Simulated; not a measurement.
# Hf2NO2: the cost of one run

Program: an electronic-structure code. Level of theory: DFT PBE+D3(BJ), scalar-relativistic, plane waves, PAW. These are calculated values, not measurements.

18 further runs of the same task are left out: 18 set aside as unsound or not needed. Runs told in other sessions of the task aren't counted.

### 1 The structure to begin with

It takes space group P-3m1 (No. 164, trigonal). The conventional cell has a = 2.957 Å, b = 2.957 Å, c = 34.000 Å, α = 90.00°, β = 90.00°, γ = 120.00°. Around Hf (site symmetry 3m) lie 3 O at 1.92 Å and 3 N at 2.08 Å. N (site symmetry -3m) has 6 Hf at 2.08 Å in its first shell of neighbours. Around O (site symmetry 3m) lie 3 Hf at 1.92 Å.

As a file:

```
Hf N O
1.0
     2.95700    0.00000    0.00000
    -1.47850    2.56084    0.00000
     0.00000    0.00000   34.00000
Hf N O
2 1 2
Cartesian
  0.0000 1.7072 18.1968
  1.4785 0.8536 15.8032
  0.0000 0.0000 17.0000
  1.4785 0.8536 19.0845
  0.0000 1.7072 14.9155
```

This is the geometry of the first run shown, built on a cell relaxed beforehand with the same method.

### 2 Plan of the line

Atoms count from 1 in the order of the input.

The lattice constant and the thickness of a sheet are varied, nothing relaxed.

First coordinate, lattice constant a of the sheet (both vectors scaled alike): 7 values from 2.957 to 3.471 Å. Second coordinate, thickness: height of O4 above O5, all heights scaled alike: 7 values from 4.169 to 5.137 Å.

Nothing else is relaxed. Points are written as (first, second).

### 3 Grid point (2.957 Å, 4.169 Å)

Along c the cell is not periodic, so the sheet has no images above or below.

input.yaml reads:

```yaml
crystal:
  lattice:
    - [2.957, 0.0, 0.0]
    - [-1.4785, 2.560837119, 0.0]
    - [0.0, 0.0, 34.0]
  atoms:
    - { symbol: Hf, position: [0.3333333333, 0.6666666667, 0.5351987] }
    - { symbol: Hf, position: [0.6666666667, 0.3333333333, 0.4648013] }
    - { symbol: "N", position: [0.0, 0.0, 0.5] }
    - { symbol: O, position: [0.6666666667, 0.3333333333, 0.5613088235] }
    - { symbol: O, position: [0.3333333333, 0.6666666667, 0.4386911765] }
  periodic: [true, true, false]
basis:
  ecutwfc: 420
kpoints:
  mp_grid: { grid: [12, 12, 1] }
hamiltonian:
  xc: pbe
  pseudopotentials: { kind: paw, paw: { folder: soft_1 } }
  dispersion: d3bj
scf:
  occupations: { method: gaussian, width: 0.1 }
output:
  forces: true
  stress: true
  eigenvalues: true
```

Launch:

```
dft run input.yaml --threads 1 --pin off --max-ram 3072MiB --backend cpu --events-out ev --progress --plain --runs-dir out
```

What time and memory should one allow on 1 thread of Arm Neoverse V2, shared host?

About 28 s, with a peak of 0.53 GiB.
